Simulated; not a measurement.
# Cu3O: a trial structure relaxed, part 2 of 3

Where does Cu3O go from the start given, K3N type (P6_3/mcm, No. 193)?

DFT PBE, scalar-relativistic, plane waves, PAW. The steps go on from the part before.

## (3) A loose first relaxation

input.yaml

```yaml
crystal:
  lattice:
    - [5.2732616758, 0.0, 0.0]
    - [-2.6366308379, 4.566778572, 0.0]
    - [0.0, 0.0, 5.1339566516]
  atoms:
    - { symbol: Cu, position: [0.26, 0.0, 0.25] }
    - { symbol: Cu, position: [0.26, 0.26, 0.75] }
    - { symbol: Cu, position: [0.0, 0.26, 0.25] }
    - { symbol: Cu, position: [0.74, 0.0, 0.75] }
    - { symbol: Cu, position: [0.74, 0.74, 0.25] }
    - { symbol: Cu, position: [0.0, 0.74, 0.75] }
    - { symbol: O, position: [0.0, 0.0, 0.0] }
    - { symbol: O, position: [0.0, 0.0, 0.5] }
basis:
  ecutwfc: 420
kpoints:
  mp_grid: { grid: [6, 6, 4] }
hamiltonian:
  xc: pbe
scf:
  occupations: { method: gaussian, width: 0.1 }
  lower_state_search: "off"
output:
  forces: true
  stress: true
  eigenvalues: true
relax:
  adjacent_minimum: "off"
  f_tol: 0.04
  max_steps: 70
  cell: { stress_tol: 0.4 }
```

Launch:

```
$ dft run input.yaml --threads 1 --pin off --max-ram 2560MiB --backend cpu --events-out ev --progress --plain --runs-dir out
```

Log:

```text
Warning: RAYON_NUM_THREADS=1 ignored (pool sized by the plan → 1); use --threads N
Engine: dft, x86_64-unknown-linux-gnu
Pseudopotentials: kind: paw
Pseudopotential: Cu, paw, valence charge 19, recommended cutoff 420 eV (normal), Cu.paw
Pseudopotential: O, paw, valence charge 6, recommended cutoff 420 eV (normal), O.paw
Functional definition: PBE
  parameter kappa = 0.804
  parameter beta = 0.06672455060314922
  exchange = pbe_x(kappa = kappa, mu = beta*pi^2/3)
  correlation = pbe_c(beta = beta)
Crystal: 8 atoms, lattice volume = 123.635 Å³
Basis set: ecut = 420 eV, 2435 PW (Γ), exchange–correlation on 72×72×72 points (8 copies of the dense FFT grid, shifted against one another)
Bands: 76, of which v1, the nominal top of the filled ones, is band 63 counted from 1 (62 counted from 0)
Symmetry: 24 space group operations
Space group: P63/mcm (ITA 193), of the structure as read, at distance tolerance 5.0e-5 Å
k-points: 21 of 144
Non-local potential: Cu, projectors of the file, l = 0: 3, l = 1: 2, l = 2: 3, l = 3: 1
Non-local potential: O, projectors of the file, l = 0: 2, l = 1: 2, l = 2: 1
PAW form: soft (Blöchl's): semilocal exchange-correlation on the pseudo side does not see the compensation charge
PAW one-centre angular grid: Cu, 590 points (default); XC on 64 Gauss nodes
PAW one-centre angular grid: O, 110 points (default); XC on 64 Gauss nodes
Initial density: superposition of atomic densities (neutral atoms: chi_scale 0, normalization atom), corrected by the library's trained network
Initial wavefunctions: pseudopotential atomic-orbital guess
Functional: x = pbe(κ = 0.804, μ = 0.2195149727645171), c = pbe(β = 0.06672455060314922)
SCF iter   1: F=—  HF=-40874.421733 eV  |F-HF|=—  |Δ(HF+E_count)|=         —  Δρ=6.98e-3  dr2=3.75e-2  ethr=1.77e-3  ⟨swp⟩=5.4  Hψ=5865  notcnv=0  defer=27
preconditioner: auto → LDOS  [metal: Δε(μ)=0.098 eV  Ē_g=9.194 eV  σ=0.100 eV  W_gap=0.49  n_scr=40 (ndim 8)  ℏωp=29.5 eV  f_vac=0.070  D(μ)=2.87/eV (n_scr^D=20)  β→1.0]
SCF iter   2: F=—  HF=-40874.425327 eV  |F-HF|=—  |Δ(HF+E_count)|=   3.59e-3  Δρ=7.78e-3  dr2=4.76e-2  ethr=2.97e-5  ⟨swp⟩=2.0  Hψ=3035  notcnv=0  defer=68
SCF iter   3: F=—  HF=-40874.421050 eV  |F-HF|=—  |Δ(HF+E_count)|=   4.28e-3  Δρ=6.37e-3  dr2=2.95e-2  ethr=2.97e-5  ⟨swp⟩=2.0  Hψ=2819  notcnv=0  defer=68
SCF iter   4: F=—  HF=-40874.415762 eV  |F-HF|=—  |Δ(HF+E_count)|=   5.29e-3  Δρ=2.90e-3  dr2=6.03e-3  ethr=2.34e-5  ⟨swp⟩=2.1  Hψ=2009  notcnv=0  defer=68
SCF iter   5: F=—  HF=-40874.414456 eV  |F-HF|=—  |Δ(HF+E_count)|=   1.31e-3  Δρ=6.60e-4  dr2=3.27e-4  ethr=4.78e-6  ⟨swp⟩=2.0  Hψ=2044  notcnv=0  defer=68
SCF iter   6: F=—  HF=-40874.414375 eV  |F-HF|=—  |Δ(HF+E_count)|=   8.17e-5  Δρ=9.66e-5  dr2=6.53e-6  ethr=2.59e-7  ⟨swp⟩=2.0  Hψ=2105  notcnv=0  defer=65
SCF iter   7: F=—  HF=-40874.414370 eV  |F-HF|=—  |Δ(HF+E_count)|=   4.69e-6  Δρ=4.51e-6  dr2=8.66e-9  ethr=7.94e-11  ⟨swp⟩=7.2  Hψ=7518  notcnv=0
SCF iter   8: F=-40874.414370 eV  HF=-40874.414370 eV  |F-HF|=2.69e-10  |Δ(HF+E_count)|=   4.47e-9  Δρ=7.78e-7  dr2=5.65e-10  ethr=6.87e-12  ⟨swp⟩=2.0  Hψ=4420  notcnv=0
SCF 1 converged in 8 iterations: F = -40874.414370 eV  dr2 = 5.65e-10
relax step   1: F+E_penalty+E_count = -40874.41437001 eV  Δ(F+E_penalty+E_count) = +0.000e0 eV  max|allowed force component| = 4.891e0 eV/Å  Δτ_max = 0.0000 Å  P = +16.978 GPa  Ω = 123.635 Å³  (8 SCF iters, dr2 threshold 1.00e-7 eV, accepted)
Crystal: 8 atoms, lattice volume = 112.835 Å³
Basis set: ecut = 420 eV, 2195 PW (Γ), exchange–correlation on 72×72×72 points (8 copies of the dense FFT grid, shifted against one another)
Initial density: handed on by an earlier stage of this run
Initial wavefunctions: those handed on with the density
iter 1 solved again at ethr=4.26e-4 eV; its pass at ethr=3.10e-3 eV (dr2=5.37e-1 eV) is discarded
SCF iter   1: F=—  HF=-40876.906344 eV  |F-HF|=—  |Δ(HF+E_count)|=         —  Δρ=2.64e-2  dr2=5.37e-1  ethr=4.26e-4  ⟨swp⟩=2.1  Hψ=7985  notcnv=0
preconditioner: auto → LDOS  [metal: Δε(μ)=0.037 eV  Ē_g=9.195 eV  σ=0.100 eV  W_gap=0.21  n_scr=28 (ndim 8)  ℏωp=30.9 eV  f_vac=0.019  D(μ)=4.60/eV (n_scr^D=28)  β→1.0]
SCF iter   2: F=—  HF=-40877.037575 eV  |F-HF|=—  |Δ(HF+E_count)|=   1.31e-1  Δρ=4.04e-2  dr2=1.06e0  ethr=4.26e-4  ⟨swp⟩=2.8  Hψ=3130  notcnv=0  recentre
SCF iter   3: F=—  HF=-40876.834295 eV  |F-HF|=—  |Δ(HF+E_count)|=   2.03e-1  Δρ=9.70e-3  dr2=7.92e-2  ethr=4.26e-4  ⟨swp⟩=2.7  Hψ=3084  notcnv=0  defer=130
SCF iter   4: F=—  HF=-40876.822107 eV  |F-HF|=—  |Δ(HF+E_count)|=   1.22e-2  Δρ=1.59e-3  dr2=2.11e-3  ethr=6.29e-5  ⟨swp⟩=2.0  Hψ=2104  notcnv=0  defer=130
SCF iter   5: F=—  HF=-40876.822617 eV  |F-HF|=—  |Δ(HF+E_count)|=   5.11e-4  Δρ=9.29e-4  dr2=6.44e-4  ethr=1.67e-6  ⟨swp⟩=2.0  Hψ=2169  notcnv=0  defer=130
SCF iter   6: F=—  HF=-40876.822448 eV  |F-HF|=—  |Δ(HF+E_count)|=   1.70e-4  Δρ=2.60e-4  dr2=6.35e-5  ethr=5.11e-7  ⟨swp⟩=2.0  Hψ=2102  notcnv=0  defer=130
SCF iter   7: F=—  HF=-40876.822438 eV  |F-HF|=—  |Δ(HF+E_count)|=   1.01e-5  Δρ=7.60e-5  dr2=6.24e-6  ethr=5.04e-8  ⟨swp⟩=2.0  Hψ=2232  notcnv=0  defer=130
SCF iter   8: F=-40876.822437 eV  HF=-40876.822437 eV  |F-HF|=5.74e-9  |Δ(HF+E_count)|=   5.80e-7  Δρ=1.10e-5  dr2=9.18e-8  ethr=6.35e-10  ⟨swp⟩=7.6  Hψ=8044  notcnv=0
SCF 2 converged in 8 iterations: F = -40876.822437 eV  dr2 = 9.18e-8
relax step   2: F+E_penalty+E_count = -40876.82243697 eV  Δ(F+E_penalty+E_count) = -2.408e0 eV  max|allowed force component| = 3.704e0 eV/Å  Δτ_max = 0.1237 Å  P = +10.062 GPa  Ω = 112.835 Å³  energy of the carried Pulay correction = +1.946e-2 eV  (8 SCF iters, dr2 threshold 8.00e-7 eV, accepted)
Crystal: 8 atoms, lattice volume = 100.623 Å³
Basis set: ecut = 420 eV, 1955 PW (Γ), exchange–correlation on 72×72×72 points (8 copies of the dense FFT grid, shifted against one another)
iter 1 solved again at ethr=1.00e-3 eV; its pass at ethr=3.10e-3 eV (dr2=1.26e0 eV) is discarded
SCF iter   1: F=—  HF=-40879.651300 eV  |F-HF|=—  |Δ(HF+E_count)|=         —  Δρ=4.56e-2  dr2=1.27e0  ethr=1.00e-3  ⟨swp⟩=1.9  Hψ=8263  notcnv=0
preconditioner: auto → Kerker (q_TF=auto, 2.833 Å⁻¹)  [metal: Δε(μ)=0.046 eV  Ē_g=9.499 eV  σ=0.100 eV  W_gap=0.25  n_scr=28 (ndim 8)  ℏωp=32.7 eV  f_vac=0.000  D(μ)=6.44/eV (n_scr^D=70)]
SCF iter   2: F=—  HF=-40879.468230 eV  |F-HF|=—  |Δ(HF+E_count)|=   1.83e-1  Δρ=1.39e-2  dr2=1.46e-1  ethr=1.00e-3  ⟨swp⟩=2.0  Hψ=2426  notcnv=0
SCF iter   3: F=—  HF=-40879.441696 eV  |F-HF|=—  |Δ(HF+E_count)|=   2.65e-2  Δρ=7.32e-3  dr2=6.20e-2  ethr=1.16e-4  ⟨swp⟩=1.9  Hψ=2261  notcnv=0  defer=1
SCF iter   4: F=—  HF=-40879.432471 eV  |F-HF|=—  |Δ(HF+E_count)|=   9.22e-3  Δρ=1.93e-3  dr2=6.60e-3  ethr=4.92e-5  ⟨swp⟩=2.1  Hψ=1901  notcnv=0  defer=1
SCF iter   5: F=—  HF=-40879.431941 eV  |F-HF|=—  |Δ(HF+E_count)|=   5.30e-4  Δρ=4.57e-4  dr2=4.55e-4  ethr=5.24e-6  ⟨swp⟩=2.0  Hψ=2280  notcnv=0  defer=1
SCF iter   6: F=—  HF=-40879.431905 eV  |F-HF|=—  |Δ(HF+E_count)|=   3.56e-5  Δρ=1.55e-4  dr2=4.42e-5  ethr=3.61e-7  ⟨swp⟩=2.0  Hψ=2595  notcnv=0  defer=1
SCF iter   7: F=—  HF=-40879.431896 eV  |F-HF|=—  |Δ(HF+E_count)|=   9.61e-6  Δρ=5.12e-5  dr2=1.44e-6  ethr=3.51e-8  ⟨swp⟩=2.2  Hψ=2664  notcnv=0  defer=1
SCF iter   8: F=-40879.431896 eV  HF=-40879.431896 eV  |F-HF|=1.22e-8  |Δ(HF+E_count)|=   6.97e-7  Δρ=1.86e-5  dr2=2.74e-7  ethr=6.35e-10  ⟨swp⟩=8.9  Hψ=7662  notcnv=0
SCF 3 converged in 8 iterations: F = -40879.431896 eV  dr2 = 2.74e-7
relax step   3: F+E_penalty+E_count = -40879.43189622 eV  Δ(F+E_penalty+E_count) = -2.609e0 eV  max|allowed force component| = 1.989e0 eV/Å  Δτ_max = 0.1891 Å  P = +2.933 GPa  Ω = 100.623 Å³  energy of the carried Pulay correction = +4.374e-2 eV  (8 SCF iters, dr2 threshold 8.00e-7 eV, accepted)
[... 13 lines left out ...]
relax step   4: F+E_penalty+E_count = -40880.44746154 eV  Δ(F+E_penalty+E_count) = -1.016e0 eV  max|allowed force component| = 5.826e-3 eV/Å  Δτ_max = 0.1971 Å  P = -0.669 GPa  Ω = 93.437 Å³  energy of the carried Pulay correction = +5.931e-2 eV  (8 SCF iters, dr2 threshold 8.00e-7 eV, accepted)
[... 11 lines left out ...]
relax step   5: F+E_penalty+E_count = -40880.48362328 eV  Δ(F+E_penalty+E_count) = -3.616e-2 eV  max|allowed force component| = 4.965e-2 eV/Å  Δτ_max = 0.0072 Å  P = -1.601 GPa  Ω = 93.555 Å³  energy of the carried Pulay correction = +5.904e-2 eV  (6 SCF iters, dr2 threshold 8.00e-7 eV, accepted)
[... 12 lines left out ...]
relax step   6: F+E_penalty+E_count = -40880.49644143 eV  Δ(F+E_penalty+E_count) = -1.282e-2 eV  max|allowed force component| = 4.378e-2 eV/Å  Δτ_max = 0.0134 Å  P = +1.336 GPa  Ω = 90.894 Å³  energy of the carried Pulay correction = +6.507e-2 eV  (7 SCF iters, dr2 threshold 8.00e-7 eV, accepted)
[... 12 lines left out ...]
relax step   7: F+E_penalty+E_count = -40880.50021219 eV  Δ(F+E_penalty+E_count) = -3.771e-3 eV  max|allowed force component| = 5.250e-3 eV/Å  Δτ_max = 0.0101 Å  P = -0.121 GPa  Ω = 92.210 Å³  energy of the carried Pulay correction = +6.207e-2 eV  (7 SCF iters, dr2 threshold 8.00e-7 eV, accepted)
Basis set: ecut = 420 eV, 1799 PW (Γ), exchange–correlation on 64×64×72 points (8 copies of the dense FFT grid, shifted against one another)
Initial wavefunctions: pseudopotential atomic-orbital guess (no wavefunctions were taken with the density)
iter 1 solved again at ethr=8.54e-8 eV; its pass at ethr=3.10e-3 eV (dr2=1.08e-4 eV) is discarded
SCF iter   1: F=—  HF=-40880.469520 eV  |F-HF|=—  |Δ(HF+E_count)|=         —  Δρ=8.60e-4  dr2=1.30e-4  ethr=8.54e-8  ⟨swp⟩=3.0  Hψ=9213  notcnv=0
preconditioner: auto → Kerker (q_TF=auto, 2.874 Å⁻¹)  [metal: Δε(μ)=0.007 eV  Ē_g=9.936 eV  σ=0.100 eV  W_gap=0.04  n_scr=28 (ndim 8)  ℏωp=34.2 eV  f_vac=0.000  D(μ)=5.80/eV (n_scr^D=70)]
SCF iter   2: F=—  HF=-40880.469668 eV  |F-HF|=—  |Δ(HF+E_count)|=   1.48e-4  Δρ=7.35e-4  dr2=2.36e-4  ethr=8.54e-8  ⟨swp⟩=2.0  Hψ=2822  notcnv=0
SCF iter   3: F=—  HF=-40880.469693 eV  |F-HF|=—  |Δ(HF+E_count)|=   2.51e-5  Δρ=1.50e-4  dr2=3.92e-6  ethr=8.54e-8  ⟨swp⟩=2.0  Hψ=2270  notcnv=0
SCF iter   4: F=—  HF=-40880.469689 eV  |F-HF|=—  |Δ(HF+E_count)|=   4.07e-6  Δρ=3.52e-5  dr2=8.69e-7  ethr=3.11e-9  ⟨swp⟩=2.0  Hψ=2932  notcnv=0
SCF iter   5: F=—  HF=-40880.469690 eV  |F-HF|=—  |Δ(HF+E_count)|=   1.57e-6  Δρ=1.31e-5  dr2=1.78e-7  ethr=6.90e-10  ⟨swp⟩=3.0  Hψ=3103  notcnv=0
SCF iter   6: F=—  HF=-40880.469690 eV  |F-HF|=—  |Δ(HF+E_count)|=   1.14e-7  Δρ=3.81e-6  dr2=2.46e-8  ethr=1.41e-10  ⟨swp⟩=2.2  Hψ=2438  notcnv=0
SCF iter   7: F=-40880.469690 eV  HF=-40880.469690 eV  |F-HF|=2.44e-9  |Δ(HF+E_count)|=   2.26e-9  Δρ=1.06e-6  dr2=3.17e-9  ethr=4.06e-12  ⟨swp⟩=4.0  Hψ=5637  notcnv=0
SCF 8 converged in 7 iterations: F = -40880.469690 eV  dr2 = 3.17e-9
relax step   8: F+E_penalty+E_count = -40880.46969043 eV  Δ(F+E_penalty+E_count) = +3.052e-2 eV  max|allowed force component| = 3.998e-3 eV/Å  Δτ_max = 0.0000 Å  P = -0.393 GPa  Ω = 92.210 Å³  stress off target by 3.94e-1 GPa  SCF on the basis re-selected at this cell (its energy is not comparable with the rows above)  (7 SCF iters)
basis re-selected at this cell: Δ(F+E_penalty+E_count) = +3.052e-2 eV, ΔP = -0.272 GPa vs the last step (what re-selecting the basis moved, of the pressure what is left beyond the Pulay correction that the steps carried, after the strain that the cell walked since its last selection, with what the two solves' SCF thresholds leave and, on support functions, any second-order correction that the steps lacked; it is no measure of the basis error at this ecutwfc). The dense FFT grid was sized anew with the basis: this SCF ran on 32×32×36 points, the steps before it on 36×36×36, so part of this shift can come from that change (see relax.cell in the input reference). This SCF's stress stands 3.94e-1 GPa from its target on what of the cell is left free (relax.cell.stress_tol is 4.00e-1 GPa) and its largest allowed force component is 4.00e-3 eV/Å (relax.f_tol is 4.00e-2 eV/Å): within both
SCF converged after 7 iterations
Free energy (F): -40880.469690 eV
Harris-Foulkes:  -40880.469690 eV  (|F-HF|=2.44e-9)
Internal energy: -40880.440705 eV  (E = F + TS)
E sigma→0 (E₀):  -40880.455198 eV
Entropy (-TS):   -0.028986 eV (-3.623 meV/atom)
Fermi energy:    13.783982 eV
--- Per-component energies (eV) ---
  E_band       = -2399.934158
  E_kinetic    = 2140.586010
  E_local      = -26544.860298  (includes V_loc(G=0)·N_el)
  E_nonlocal   = 2463.696809
  E_hartree    = 11615.750728
  E_xc         = -676.616756
  E_vxc        = -870.718119  (∫ρ·V_xc dr)
  E_paw        = -10313.854130  (= ΣΔE_a)
  E_vpaw       = -2820.145928  (= ΣTr[D̂ρ^β])
  E_aug_tail   = 0.006250  (compensation charges beyond the density's cutoff)
  E_ewald      = -19565.149318
  E_smearing   = -0.028986  (= −TS)
  E_closure    = -0.000000  (closes the sum)
  Σ components = -40880.469690   (vs F -40880.469690, Δ=0.00e0)
--- Forces (eV/Å), atoms counted from 1 ---
  atom   1  Cu    -0.00399822    -0.00000000     0.00000000
  atom   2  Cu    -0.00199911    -0.00346256     0.00000000
  atom   3  Cu     0.00199911    -0.00346256     0.00000000
  atom   4  Cu     0.00399822     0.00000000     0.00000000
  atom   5  Cu     0.00199911     0.00346256     0.00000000
  atom   6  Cu    -0.00199911     0.00346256     0.00000000
  atom   7  O      0.00000000    -0.00000000    -0.00000000
  atom   8  O      0.00000000    -0.00000000    -0.00000000
  max |Σ_I F_I| component: 3.73e-17 eV/Å
--- Stress (GPa, compression-positive) ---
       -0.394277       0.000000      -0.000000
        0.000000      -0.394277      -0.000000
       -0.000000      -0.000000      -0.389846
  P = ⅓ Tr σ = -0.3928 GPa (-3.928 kbar)
--- Band table (eV; the first three rows and the last of 21) ---
  k-point 0: bands = ["-98.4352", "-98.4327", "-98.4289", "-98.4289", "-98.4280", "-98.4280", "-55.8804", "-55.8743", "-55.8497", "-55.8497", "-55.8493", "-55.8493", "-55.8065", "-55.8018", "-55.7998", "-55.7984", "-55.7984", "-55.7954", "-55.7954", "-55.7858", "-55.7858", "-55.7757", "-55.7757", "-55.7723", "-5.7930", "-4.3553", "6.1221", "7.3974", "7.7501", "7.7501", "8.3103", "8.3103", "10.1783", "10.3172", "10.5106", "10.5106", "10.6803", "10.7879", "10.9268", "11.0099", "11.0099", "11.0963", "11.1689", "11.1689", "11.2792", "11.2792", "11.4664", "11.7149", "11.7149", "11.7496", "11.7496", "11.8149", "11.8323", "11.8323", "11.9431", "11.9431", "12.2407", "12.2407", "12.2823", "12.8574", "13.6963", "13.6963", "13.9097", "15.1085", "16.0299", "16.6895", "16.8991", "16.8991", "21.1045", "21.6062", "21.6062", "21.8598", "21.8598", "21.9559", "21.9559", "24.0980"]
  k-point 1: bands = ["-98.4348", "-98.4331", "-98.4288", "-98.4288", "-98.4281", "-98.4281", "-55.8795", "-55.8752", "-55.8499", "-55.8499", "-55.8495", "-55.8495", "-55.8056", "-55.8014", "-55.7985", "-55.7985", "-55.7969", "-55.7967", "-55.7967", "-55.7832", "-55.7832", "-55.7766", "-55.7764", "-55.7764", "-5.6155", "-4.6082", "6.6767", "7.6675", "7.8164", "7.8164", "8.2070", "8.2070", "9.9451", "10.0403", "10.4077", "10.6509", "10.6509", "10.7577", "10.9329", "10.9736", "11.0563", "11.0563", "11.0912", "11.0912", "11.2541", "11.2541", "11.4589", "11.6700", "11.7853", "11.7853", "11.8177", "11.8177", "11.9316", "11.9316", "11.9952", "11.9952", "12.1700", "12.1700", "12.4185", "12.8108", "13.3427", "13.3427", "13.6800", "13.7823", "16.5581", "17.1795", "17.1795", "19.3227", "19.7602", "19.7602", "19.7721", "21.9975", "21.9975", "22.1175", "22.1175", "25.7140"]
  k-point 2: bands = ["-98.4339", "-98.4339", "-98.4284", "-98.4284", "-98.4284", "-98.4284", "-55.8774", "-55.8774", "-55.8499", "-55.8499", "-55.8499", "-55.8499", "-55.8035", "-55.8035", "-55.7982", "-55.7982", "-55.7982", "-55.7982", "-55.7868", "-55.7868", "-55.7791", "-55.7791", "-55.7791", "-55.7791", "-5.1482", "-5.1482", "7.7840", "7.7840", "7.9942", "7.9942", "7.9942", "7.9942", "9.3315", "9.3315", "10.6139", "10.6139", "10.8946", "10.8946", "10.8989", "10.8989", "10.8989", "10.8989", "11.1752", "11.1752", "11.1752", "11.1752", "11.4914", "11.4914", "11.8425", "11.8425", "11.8425", "11.8425", "11.9985", "11.9985", "11.9985", "11.9985", "12.6090", "12.6090", "12.6090", "12.6090", "12.6275", "12.6275", "13.4010", "13.4010", "17.9210", "17.9210", "18.0942", "18.0942", "18.0942", "18.0942", "22.0747", "22.0747", "22.0747", "22.0747", "23.4254", "23.4254"]
  k-point 20: bands = ["-98.4310", "-98.4310", "-98.4310", "-98.4310", "-98.4289", "-98.4289", "-55.8653", "-55.8653", "-55.8653", "-55.8653", "-55.8408", "-55.8408", "-55.8117", "-55.8117", "-55.7971", "-55.7971", "-55.7971", "-55.7971", "-55.7823", "-55.7823", "-55.7823", "-55.7823", "-55.7801", "-55.7801", "-5.1115", "-5.1115", "7.4799", "7.4799", "7.4799", "7.4799", "8.4610", "8.4610", "10.2417", "10.2417", "10.2417", "10.2417", "10.5994", "10.5994", "10.5994", "10.5994", "10.9148", "10.9148", "11.6114", "11.6114", "11.6352", "11.6352", "11.6352", "11.6352", "11.6361", "11.6361", "11.9490", "11.9490", "11.9639", "11.9639", "11.9639", "11.9639", "12.2167", "12.2167", "12.2167", "12.2167", "12.5721", "12.5721", "14.4893", "14.4893", "14.4893", "14.4893", "17.1216", "17.1216", "22.8237", "22.8237", "22.8237", "22.8237", "24.6454", "24.6454", "24.6454", "24.6454"]
--- Relaxed structure (7 steps of the walk, 7 accepted, 1 SCFs on fresh bases) ---
  F+E_penalty+E_count = -40880.46969043 eV   max|allowed force component| = 3.998e-3 eV/Å   (the final SCF, on the basis selected at the relaxed cell)
  cell:  # Å, volume = 92.2100 Å³
    - [4.691335288277064, -2.718179003900375e-34, 0.0]
    - [-2.345667644138532, 4.06281553731833, 0.0]
    - [0.0, 0.0, 4.837872426578382]
  atoms:
    - { symbol: Cu, position: [0.35867962839108086, -7.597142925230172e-19, 0.25] }
    - { symbol: Cu, position: [0.35867962839108086, 0.35867962839108086, 0.7500000000000001] }
    - { symbol: Cu, position: [0.0, 0.35867962839108086, 0.25] }
    - { symbol: Cu, position: [0.6413203716089192, -7.597142925230173e-19, 0.7500000000000001] }
    - { symbol: Cu, position: [0.6413203716089193, 0.6413203716089193, 0.25] }
    - { symbol: Cu, position: [5.551115123125783e-17, 0.6413203716089193, 0.7500000000000001] }
    - { symbol: O, position: [-4.061102221274587e-20, -7.597142925230173e-19, -3.0284384933461835e-36] }
    - { symbol: O, position: [-4.061102221274573e-20, -7.597142925230173e-19, 0.5] }
```

Run time: 3.4 min. Hardware: 1 thread of an x86-64 CPU, shared host; peak memory 0.51 GiB.

Step by step:

| step | E - E(step 1) (eV/cell) | largest force component (eV/Å) | pressure (GPa) | volume (Å³) |
| --- | --- | --- | --- | --- |
| 1 | 0.0000 | 4.8913 | 16.98 | 123.64 |
| 2 | -2.4081 | 3.7042 | 10.06 | 112.84 |
| 3 | -5.0175 | 1.9895 | 2.93 | 100.62 |
| 4 | -6.0331 | 0.0058 | -0.67 | 93.44 |
| 5 | -6.0693 | 0.0497 | -1.60 | 93.55 |
| 6 | -6.0821 | 0.0438 | 1.34 | 90.89 |
| 7 | -6.0858 | 0.0053 | -0.12 | 92.21 |
| 8 | -6.0553 | 0.0040 | -0.39 | 92.21 |

Step 1 is the start. Step 8 repeats the geometry before it on a plane-wave basis chosen anew for that cell, so its energy need not be comparable with the rows above.

|  | before | after | change |
| --- | --- | --- | --- |
| a (Å) | 5.273 | 4.691 | -11.0 % |
| b (Å) | 5.273 | 4.691 | -11.0 % |
| c (Å) | 5.134 | 4.838 | -5.8 % |
| volume (Å³/atom) | 15.45 | 11.53 | -25.4 % |
| shortest distance (Å) | 1.878 | 2.072 | +10.3 % |
| space group (0.01 Å) | P6_3/mcm | P6_3/mcm | same |

Forces and stress were held to the start's 24 operations: a distortion of lower symmetry was not tested.

[end of part 2 of 3]
